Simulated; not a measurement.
# AlCd2: a trial structure relaxed, part 3 of 3

Where does AlCd2 go from the start given, MoSi2 (C11b) type (I4/mmm, No. 139)?

DFT PBE, scalar-relativistic, plane waves, PAW.

### 4 Second relaxation, mesh chosen anew

input.yaml

```yaml
crystal:
  lattice:
    - [-1.9640002875, 1.9640002875, 4.2106682771]
    - [1.9640002875, -1.9640002875, 4.2106682771]
    - [1.9640002875, 1.9640002875, -4.2106682771]
  atoms:
    - { symbol: Al, position: [0.0, 0.0, 0.0] }
    - { symbol: Cd, position: [0.6674790064, 0.6674790064, 0.0] }
    - { symbol: Cd, position: [0.3325209936, 0.3325209936, 0.0] }
basis:
  ecutwfc: 420
kpoints:
  mp_grid: { grid: [16, 16, 16] }
hamiltonian:
  xc: pbe
scf:
  occupations: { method: gaussian, width: 0.1 }
output:
  forces: true
  stress: true
  eigenvalues: true
relax:
  adjacent_minimum: "off"
  f_tol: 0.01
  max_steps: 80
  cell: { stress_tol: 0.05 }
```

Started as:

```
dft run input.yaml --threads 1 --pin off --max-ram 2560MiB --backend cpu --events-out ev --progress --plain --runs-dir out
```

The program printed:

```text
Warning: RAYON_NUM_THREADS=1 ignored (pool sized by the plan → 1); use --threads N
Engine: dft, x86_64-unknown-linux-gnu
Pseudopotentials: kind: paw
Pseudopotential: Al, paw, valence charge 3, recommended cutoff 420 eV (normal), Al.paw
Pseudopotential: Cd, paw, valence charge 20, recommended cutoff 420 eV (normal), Cd.paw
Functional definition: PBE
  parameter kappa = 0.804
  parameter beta = 0.06672455060314922
  exchange = pbe_x(kappa = kappa, mu = beta*pi^2/3)
  correlation = pbe_c(beta = beta)
Crystal: 3 atoms, lattice volume = 64.967 Å³
Basis set: ecut = 420 eV, 1307 PW (Γ), exchange–correlation on 72×72×72 points (8 copies of the dense FFT grid, shifted against one another)
Bands: 26, of which v1, the nominal top of the filled ones, is band 22 counted from 1 (21 counted from 0)
Symmetry: 16 space group operations
Space group: I4/mmm (ITA 139), of the structure as read, at distance tolerance 4.0e-5 Å
k-points: 349 of 4096
Non-local potential: Al, projectors of the file, l = 0: 2, l = 1: 2, l = 2: 1
Non-local potential: Cd, projectors of the file, l = 0: 3, l = 1: 2, l = 2: 2, l = 3: 1
PAW form: soft (Blöchl's): semilocal exchange-correlation on the pseudo side does not see the compensation charge
PAW one-centre angular grid: Al, 110 points (default); XC on 64 Gauss nodes
PAW one-centre angular grid: Cd, 590 points (default); XC on 64 Gauss nodes
Initial density: superposition of atomic densities (neutral atoms: chi_scale 0, normalization atom), corrected by the library's trained network
Initial wavefunctions: pseudopotential atomic-orbital guess
Functional: x = pbe(κ = 0.804, μ = 0.2195149727645171), c = pbe(β = 0.06672455060314922)
SCF iter   1: F=—  HF=-17045.967910 eV  |F-HF|=—  |Δ(HF+E_count)|=         —  Δρ=1.32e-3  dr2=1.72e-3  ethr=1.77e-3  ⟨swp⟩=5.5  Hψ=35747  notcnv=0
preconditioner: auto → Kerker (q_TF=auto, 2.547 Å⁻¹)  [metal: Δε(μ)=0.014 eV  Ē_g=10.932 eV  σ=0.100 eV  W_gap=0.08  n_scr=14 (ndim 8)  ℏωp=23.9 eV  f_vac=0.000  D(μ)=1.10/eV (n_scr^D=2)]
SCF iter   2: F=—  HF=-17045.968417 eV  |F-HF|=—  |Δ(HF+E_count)|=   5.07e-4  Δρ=8.94e-4  dr2=8.45e-4  ethr=4.00e-6  ⟨swp⟩=2.8  Hψ=16424  notcnv=0
SCF iter   3: F=—  HF=-17045.968206 eV  |F-HF|=—  |Δ(HF+E_count)|=   2.11e-4  Δρ=1.56e-4  dr2=2.21e-5  ethr=1.96e-6  ⟨swp⟩=2.0  Hψ=10179  notcnv=0
SCF iter   4: F=—  HF=-17045.968204 eV  |F-HF|=—  |Δ(HF+E_count)|=   2.42e-6  Δρ=5.21e-5  dr2=2.06e-6  ethr=5.14e-8  ⟨swp⟩=2.7  Hψ=12947  notcnv=0
SCF iter   5: F=—  HF=-17045.968204 eV  |F-HF|=—  |Δ(HF+E_count)|=   1.45e-7  Δρ=2.16e-5  dr2=2.82e-7  ethr=4.79e-9  ⟨swp⟩=2.0  Hψ=13935  notcnv=0
SCF iter   6: F=-17045.968204 eV  HF=-17045.968204 eV  |F-HF|=3.43e-8  |Δ(HF+E_count)|=   6.15e-9  Δρ=7.34e-6  dr2=5.62e-8  ethr=2.33e-10  ⟨swp⟩=5.6  Hψ=32371  notcnv=0
SCF 1 converged in 6 iterations: F = -17045.968204 eV  dr2 = 5.62e-8
relax step   1: F+E_penalty+E_count = -17045.96820373 eV  Δ(F+E_penalty+E_count) = +0.000e0 eV  max|allowed force component| = 2.060e-3 eV/Å  Δτ_max = 0.0000 Å  P = +0.003 GPa  Ω = 64.967 Å³  (6 SCF iters, dr2 threshold 1.00e-7 eV, accepted)
Crystal: 3 atoms, lattice volume = 65.017 Å³
Initial density: handed on by an earlier stage of this run
Initial wavefunctions: those handed on with the density
iter 1 solved again at ethr=1.67e-8 eV; its pass at ethr=3.10e-3 eV (dr2=7.18e-6 eV) is discarded
SCF iter   1: F=—  HF=-17045.968249 eV  |F-HF|=—  |Δ(HF+E_count)|=         —  Δρ=6.41e-5  dr2=3.39e-6  ethr=1.67e-8  ⟨swp⟩=2.0  Hψ=43819  notcnv=0
preconditioner: auto → Kerker (q_TF=auto, 2.547 Å⁻¹)  [metal: Δε(μ)=0.004 eV  Ē_g=10.923 eV  σ=0.100 eV  W_gap=0.03  n_scr=14 (ndim 8)  ℏωp=23.9 eV  f_vac=0.000  D(μ)=1.08/eV (n_scr^D=2)]
SCF iter   2: F=—  HF=-17045.968254 eV  |F-HF|=—  |Δ(HF+E_count)|=   5.15e-6  Δρ=4.37e-5  dr2=1.64e-6  ethr=7.89e-9  ⟨swp⟩=1.0  Hψ=9074  notcnv=0
SCF iter   3: F=-17045.968254 eV  HF=-17045.968254 eV  |F-HF|=3.21e-9  |Δ(HF+E_count)|=   3.40e-7  Δρ=4.60e-6  dr2=1.79e-8  ethr=7.67e-11  ⟨swp⟩=3.3  Hψ=33888  notcnv=0
SCF 2 converged in 3 iterations: F = -17045.968254 eV  dr2 = 1.79e-8
relax step   2: F+E_penalty+E_count = -17045.96825373 eV  Δ(F+E_penalty+E_count) = -5.000e-5 eV  max|allowed force component| = 3.387e-3 eV/Å  Δτ_max = 0.0003 Å  P = -0.021 GPa  Ω = 65.017 Å³  energy of the carried Pulay correction = -1.509e-5 eV  (3 SCF iters, dr2 threshold 3.30e-8 eV, accepted)
Crystal: 3 atoms, lattice volume = 64.937 Å³
iter 1 solved again at ethr=9.91e-8 eV; its pass at ethr=3.10e-3 eV (dr2=4.26e-5 eV) is discarded
SCF iter   1: F=—  HF=-17045.968285 eV  |F-HF|=—  |Δ(HF+E_count)|=         —  Δρ=2.49e-4  dr2=4.09e-5  ethr=9.91e-8  ⟨swp⟩=2.3  Hψ=43994  notcnv=0
preconditioner: auto → Kerker (q_TF=auto, 2.547 Å⁻¹)  [metal: Δε(μ)=0.001 eV  Ē_g=10.931 eV  σ=0.100 eV  W_gap=0.00  n_scr=14 (ndim 8)  ℏωp=23.9 eV  f_vac=0.000  D(μ)=1.06/eV (n_scr^D=2)]
SCF iter   2: F=—  HF=-17045.968290 eV  |F-HF|=—  |Δ(HF+E_count)|=   4.34e-6  Δρ=1.42e-4  dr2=1.42e-5  ethr=9.52e-8  ⟨swp⟩=2.0  Hψ=13472  notcnv=0
SCF iter   3: F=—  HF=-17045.968286 eV  |F-HF|=—  |Δ(HF+E_count)|=   3.87e-6  Δρ=4.20e-5  dr2=1.39e-6  ethr=3.30e-8  ⟨swp⟩=1.1  Hψ=9115  notcnv=0
SCF iter   4: F=—  HF=-17045.968286 eV  |F-HF|=—  |Δ(HF+E_count)|=   2.48e-7  Δρ=9.23e-6  dr2=7.40e-8  ethr=3.24e-9  ⟨swp⟩=2.1  Hψ=13689  notcnv=0
SCF iter   5: F=-17045.968286 eV  HF=-17045.968286 eV  |F-HF|=3.20e-10  |Δ(HF+E_count)|=   1.41e-8  Δρ=2.64e-6  dr2=4.32e-9  ethr=5.03e-11  ⟨swp⟩=4.1  Hψ=29946  notcnv=0
SCF 3 converged in 5 iterations: F = -17045.968286 eV  dr2 = 4.32e-9
relax step   3: F+E_penalty+E_count = -17045.96828567 eV  Δ(F+E_penalty+E_count) = -3.194e-5 eV  max|allowed force component| = 1.216e-2 eV/Å  Δτ_max = 0.0025 Å  P = +0.065 GPa  Ω = 64.937 Å³  energy of the carried Pulay correction = +1.809e-5 eV  (5 SCF iters, dr2 threshold 2.16e-8 eV, rejected (line search))
Crystal: 3 atoms, lattice volume = 65.008 Å³
iter 1 solved again at ethr=2.78e-8 eV; its pass at ethr=3.10e-3 eV (dr2=1.20e-5 eV) is discarded
SCF iter   1: F=—  HF=-17045.968291 eV  |F-HF|=—  |Δ(HF+E_count)|=         —  Δρ=1.52e-4  dr2=1.45e-5  ethr=2.78e-8  ⟨swp⟩=2.7  Hψ=44242  notcnv=0
preconditioner: auto → Kerker (q_TF=auto, 2.547 Å⁻¹)  [metal: Δε(μ)=0.006 eV  Ē_g=10.928 eV  σ=0.100 eV  W_gap=0.03  n_scr=14 (ndim 8)  ℏωp=23.9 eV  f_vac=0.000  D(μ)=1.07/eV (n_scr^D=2)]
SCF iter   2: F=—  HF=-17045.968301 eV  |F-HF|=—  |Δ(HF+E_count)|=   9.87e-6  Δρ=8.34e-5  dr2=4.43e-6  ethr=2.78e-8  ⟨swp⟩=2.4  Hψ=13848  notcnv=0
SCF iter   3: F=—  HF=-17045.968294 eV  |F-HF|=—  |Δ(HF+E_count)|=   7.19e-6  Δρ=2.51e-5  dr2=4.63e-7  ethr=1.03e-8  ⟨swp⟩=1.1  Hψ=9095  notcnv=0
SCF iter   4: F=—  HF=-17045.968296 eV  |F-HF|=—  |Δ(HF+E_count)|=   1.61e-6  Δρ=5.47e-6  dr2=2.27e-8  ethr=1.08e-9  ⟨swp⟩=2.0  Hψ=13552  notcnv=0
SCF iter   5: F=—  HF=-17045.968296 eV  |F-HF|=—  |Δ(HF+E_count)|=   4.53e-9  Δρ=1.32e-6  dr2=1.08e-9  ethr=5.27e-11  ⟨swp⟩=2.0  Hψ=13741  notcnv=0
SCF iter   6: F=—  HF=-17045.968296 eV  |F-HF|=—  |Δ(HF+E_count)|=  1.46e-11  Δρ=2.58e-7  dr2=5.29e-11  ethr=2.51e-12  ⟨swp⟩=3.0  Hψ=15965  notcnv=0
SCF iter   7: F=-17045.968296 eV  HF=-17045.968296 eV  |F-HF|=3.64e-12  |Δ(HF+E_count)|=  7.28e-12  Δρ=7.50e-8  dr2=3.73e-12  ethr=1.00e-12  ⟨swp⟩=5.0  Hψ=31221  notcnv=0
SCF 4 converged in 7 iterations: F = -17045.968296 eV  dr2 = 3.73e-12
relax step   4: F+E_penalty+E_count = -17045.96829576 eV  Δ(F+E_penalty+E_count) = -4.202e-5 eV  max|allowed force component| = 3.261e-3 eV/Å  Δτ_max = 0.0005 Å  P = +0.000 GPa  Ω = 65.008 Å³  energy of the carried Pulay correction = -9.098e-6 eV  (7 SCF iters, accepted)
Initial wavefunctions: pseudopotential atomic-orbital guess (no wavefunctions were taken with the density)
iter 1 solved again at ethr=1.37e-8 eV; its pass at ethr=3.10e-3 eV (dr2=5.89e-6 eV) is discarded
SCF iter   1: F=—  HF=-17045.968297 eV  |F-HF|=—  |Δ(HF+E_count)|=         —  Δρ=5.22e-6  dr2=2.83e-9  ethr=1.37e-8  ⟨swp⟩=3.1  Hψ=59954  notcnv=0
preconditioner: auto → Kerker (q_TF=auto, 2.547 Å⁻¹)  [metal: Δε(μ)=0.006 eV  Ē_g=10.926 eV  σ=0.100 eV  W_gap=0.03  n_scr=14 (ndim 8)  ℏωp=23.9 eV  f_vac=0.000  D(μ)=1.07/eV (n_scr^D=2)]
SCF iter   2: F=—  HF=-17045.968305 eV  |F-HF|=—  |Δ(HF+E_count)|=   7.51e-6  Δρ=2.75e-6  dr2=7.63e-10  ethr=6.57e-12  ⟨swp⟩=2.1  Hψ=13869  notcnv=0
SCF iter   3: F=-17045.968305 eV  HF=-17045.968305 eV  |F-HF|=1.46e-11  |Δ(HF+E_count)|=   1.72e-9  Δρ=1.74e-7  dr2=4.34e-12  ethr=1.00e-12  ⟨swp⟩=4.2  Hψ=41304  notcnv=0
SCF 5 converged in 3 iterations: F = -17045.968305 eV  dr2 = 4.34e-12
relax step   5: F+E_penalty+E_count = -17045.96830481 eV  Δ(F+E_penalty+E_count) = -9.057e-6 eV  max|allowed force component| = 3.267e-3 eV/Å  Δτ_max = 0.0000 Å  P = +0.000 GPa  Ω = 65.008 Å³  stress off target by 1.20e-2 GPa  SCF on the basis re-selected at this cell (its energy is not comparable with the rows above)  (3 SCF iters)
basis re-selected at this cell: Δ(F+E_penalty+E_count) = -9.057e-6 eV, ΔP = +0.000 GPa vs the last step (what re-selecting the basis moved, of the pressure what is left beyond the Pulay correction that the steps carried, after the strain that the cell walked since its last selection, with what the two solves' SCF thresholds leave and, on support functions, any second-order correction that the steps lacked; it is no measure of the basis error at this ecutwfc). This SCF's stress stands 1.20e-2 GPa from its target on what of the cell is left free (relax.cell.stress_tol is 5.00e-2 GPa) and its largest allowed force component is 3.27e-3 eV/Å (relax.f_tol is 1.00e-2 eV/Å): within both
SCF converged after 3 iterations
Free energy (F): -17045.968305 eV
Harris-Foulkes:  -17045.968305 eV  (|F-HF|=1.46e-11)
Internal energy: -17045.962940 eV  (E = F + TS)
E sigma→0 (E₀):  -17045.965623 eV
Entropy (-TS):   -0.005364 eV (-1.788 meV/atom)
Fermi energy:    11.580101 eV
--- Per-component energies (eV) ---
  E_band       = -889.854204
  E_kinetic    = 1029.601758
  E_local      = -7155.641361  (includes V_loc(G=0)·N_el)
  E_nonlocal   = 74.112576
  E_hartree    = 3356.409350
  E_xc         = -393.092965
  E_vxc        = -472.159827  (∫ρ·V_xc dr)
  E_paw        = -8630.397912  (= ΣΔE_a)
  E_vpaw       = -1078.586186  (= ΣTr[D̂ρ^β])
  E_aug_tail   = 0.000024  (compensation charges beyond the density's cutoff)
  E_ewald      = -5326.954412
  E_smearing   = -0.005364  (= −TS)
  E_closure    = 0.000000  (closes the sum)
  Σ components = -17045.968305   (vs F -17045.968305, Δ=0.00e0)
--- Forces (eV/Å), atoms counted from 1 ---
  atom   1  Al    -0.00000000     0.00000000     0.00000000
  atom   2  Cd     0.00000000     0.00000000     0.00326726
  atom   3  Cd     0.00000000     0.00000000    -0.00326726
  max |Σ_I F_I| component: 5.20e-18 eV/Å
--- Stress (GPa, compression-positive) ---
        0.006120      -0.000000       0.000000
       -0.000000       0.006120       0.000000
        0.000000      -0.000000      -0.012003
  P = ⅓ Tr σ = 0.0001 GPa (0.001 kbar)
--- Band table (eV; the first three rows and the last of 349) ---
  k-point 0: bands = ["-91.4977", "-91.4932", "-52.5721", "-52.5439", "-52.5439", "-52.5325", "-52.5325", "-52.5305", "2.0729", "2.2696", "2.2842", "2.4916", "2.4916", "2.5379", "2.5842", "2.7048", "2.7048", "2.8099", "3.0908", "11.6579", "12.0487", "14.0734", "14.2309", "14.2309", "14.8251", "14.8251"]
  k-point 1: bands = ["-91.4976", "-91.4932", "-52.5720", "-52.5440", "-52.5436", "-52.5330", "-52.5324", "-52.5304", "2.0726", "2.2565", "2.2836", "2.4788", "2.5191", "2.5284", "2.6601", "2.7063", "2.7092", "2.8172", "3.0999", "11.7447", "12.0358", "13.0223", "13.8675", "13.9994", "14.5366", "15.3850"]
  k-point 2: bands = ["-91.4975", "-91.4933", "-52.5719", "-52.5442", "-52.5425", "-52.5346", "-52.5323", "-52.5301", "2.0325", "2.2432", "2.3239", "2.4474", "2.5113", "2.5624", "2.7111", "2.7122", "2.8327", "2.8971", "3.1233", "11.8805", "11.8892", "12.1473", "13.1931", "13.3502", "13.8820", "16.6595"]
  k-point 348: bands = ["-91.4956", "-91.4952", "-52.5665", "-52.5469", "-52.5469", "-52.5361", "-52.5295", "-52.5295", "1.8491", "2.1644", "2.3458", "2.3458", "2.3516", "2.9009", "2.9063", "2.9571", "2.9571", "3.0219", "4.6045", "5.0523", "11.8177", "11.8177", "13.0142", "15.8787", "19.3374", "20.6091"]
--- Relaxed structure (4 steps of the walk, 3 accepted, 1 SCFs on fresh bases) ---
  F+E_penalty+E_count = -17045.96830481 eV   max|allowed force component| = 3.267e-3 eV/Å   (the final SCF, on the basis selected at the relaxed cell)
  cell:  # Å, volume = 65.0081 Å³
    - [-1.9667788057231503, 1.9667788057231503, 4.201420892633415]
    - [1.9667788057231503, -1.9667788057231503, 4.201420892633415]
    - [1.9667788057231503, 1.9667788057231503, -4.201420892633415]
  atoms:
    - { symbol: Al, position: [4.291488908391765e-21, 4.2914889083917656e-21, -1.2768436429030883e-36] }
    - { symbol: Cd, position: [0.6675662911797768, 0.6675662911797768, 2.3712541709444123e-35] }
    - { symbol: Cd, position: [0.33243370882022316, 0.33243370882022316, 1.4424060409265159e-35] }
```

It took 61 s on 1 thread of Intel Xeon 6975P-C (Granite Rapids), shared host; peak memory 0.75 GiB.

The steps of the relaxation:

| step | energy from step 1 (eV/cell) | largest force component (eV/Å) | pressure (GPa) | volume (Å³) |
| --- | --- | --- | --- | --- |
| 1 | 0.0000 | 0.0021 | 0.00 | 64.97 |
| 2 | 0.0000 | 0.0034 | -0.02 | 65.02 |
| 3 | -0.0001 | 0.0122 | 0.06 | 64.94 |
| 4 | -0.0001 | 0.0033 | 0.00 | 65.01 |
| 5 | -0.0001 | 0.0033 | 0.00 | 65.01 |

Step 1 is the start. Step 5 repeats the geometry before it on a plane-wave basis chosen anew for that cell, so its energy need not be comparable with the rows above. Step 3 was tried and not accepted.

Lengths and angles in the start's conventional setting:

|  | before | after | change |
| --- | --- | --- | --- |
| a (Å) | 3.928 | 3.934 | +0.1 % |
| b (Å) | 3.928 | 3.934 | +0.1 % |
| c (Å) | 8.421 | 8.403 | -0.2 % |
| volume (Å³/atom) | 21.66 | 21.67 | +0.1 % |
| shortest distance (Å) | 2.800 | 2.793 | -0.2 % |
| space group (0.01 Å) | I4/mmm | I4/mmm | same |

The run keeps the 16 symmetry operations of the start, so it could not have lowered the symmetry.

### 5 The same system, input altered

input.yaml

```yaml
crystal:
  lattice:
    - [-1.9667788057, 1.9667788057, 4.2014208926]
    - [1.9667788057, -1.9667788057, 4.2014208926]
    - [1.9667788057, 1.9667788057, -4.2014208926]
  atoms:
    - { symbol: Al, position: [0.0, 0.0, 0.0] }
    - { symbol: Cd, position: [0.6675662912, 0.6675662912, 0.0] }
    - { symbol: Cd, position: [0.3324337088, 0.3324337088, 0.0] }
basis:
  ecutwfc: 420
kpoints:
  mp_grid: { grid: [16, 16, 16] }
hamiltonian:
  xc: pbe
scf:
  occupations: { method: fermi_dirac, width: 0.3 }
  n_extra_bands: 0
  max_iter: 80
output:
  forces: true
  eigenvalues: true
  stress: true
```

Started as:

```
dft run input.yaml --threads 1 --pin off --max-ram 2560MiB --backend cpu --events-out ev --progress --plain --runs-dir out
```

The program printed:

```text
Error: inconsistent input (scf.n_extra_bands, scf.occupations.method): n_bands = 22 leaves no empty band above the 22 bands per channel that the deck's 43 electrons occupy, and the occupations search for the Fermi level (a smearing at a finite width, or tetrahedra): a level found among occupied bands alone can fill a metal as an insulator; raise scf.n_extra_bands until at least 23 bands are solved (omitted, it auto-derives to 28) (see scf.n_extra_bands in the input reference)
```

Run time: 0.06 s. Hardware: 1 thread of Intel Xeon 6975P-C (Granite Rapids), shared host; peak memory 0.088 GiB.

### 6 Reading the log

Nothing was computed: the input was turned down at the start. The line that matters: «inconsistent input (scf.n_extra_bands, scf.occupations.method): n_bands = 22 leaves no empty band above the 22 bands per channel that the deck's 43 electrons occupy ...»

The suspect setting: scf.occupations.method is fermi_dirac; scf.occupations.width is 0.3; scf.n_extra_bands is 0. Too few bands are solved: occupations with a smearing or a moment need empty bands above the filled ones.


### 7 Results

What follows sums up all 3 parts. Changes of volume or cell count from the first structure of part 1.

Formation energies count from the elements, computed with the same settings in runs not shown here.

| quantity | value |
| --- | --- |
| cell (conventional) | a = 3.934 Å, b = 3.934 Å, c = 8.403 Å, α = 90.00°, β = 90.00°, γ = 90.00° |
| space group | I4/mmm (No. 139) |
| volume | 21.67 Å³/atom |
| gap on the mesh | none (metal) |
| formation energy from the elements | +0.148 eV/atom |

What this shows: The space group stayed I4/mmm, and from the first guess the volume went from 20.18 to 21.67 Å³/atom. The formation energy of +0.15 eV/atom is positive, so the elements lie lower than this structure; another structure of the compound can lie lower.
